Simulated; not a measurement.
# ErSb (zincblende): from the first guess to the electronic structure

Method: DFT PBEsol, scalar-relativistic, plane waves, PAW.

### 1 The structure to begin with

It takes space group F-43m (No. 216, cubic). The conventional cell has a = 6.708 Å, b = 6.708 Å, c = 6.708 Å, α = 90.00°, β = 90.00°, γ = 90.00°. Er (site symmetry -43m) has 4 Sb at 2.90 Å as nearest neighbours. Sb (site symmetry -43m) has 4 Er at 2.90 Å as nearest neighbours.

Coordinates:

```xyz
2
Lattice="0.0000 3.3539 3.3539 3.3539 0.0000 3.3539 3.3539 3.3539 0.0000" Properties=species:S:1:pos:R:3 pbc="T T T"
Er    0.0000    0.0000    0.0000
Sb    1.6770    1.6770    1.6770
```

The moments start at Er 3.00 μB.

### 2 At the starting volume

Input file input.yaml:

```yaml
crystal:
  lattice:
    - [0.0, 3.3539431838, 3.3539431838]
    - [3.3539431838, 0.0, 3.3539431838]
    - [3.3539431838, 3.3539431838, 0.0]
  atoms:
    - { symbol: Er, position: [0.0, 0.0, 0.0], spin: 3.0 }
    - { symbol: Sb, position: [0.25, 0.25, 0.25] }
basis:
  ecutwfc: 420
  ecutrho_ratio: 4
kpoints:
  mp_grid: { grid: [8, 8, 8] }
hamiltonian:
  xc: pbesol
scf:
  occupations: { method: gaussian, width: 0.05 }
output:
  forces: true
  stress: true
  eigenvalues: true
  populations: true
magnetization:
  spin_polarized: true
```

Q: Estimate wall time and peak memory on 4 threads of an Arm CPU, shared host.

About 39 s, with a peak of 0.47 GiB.
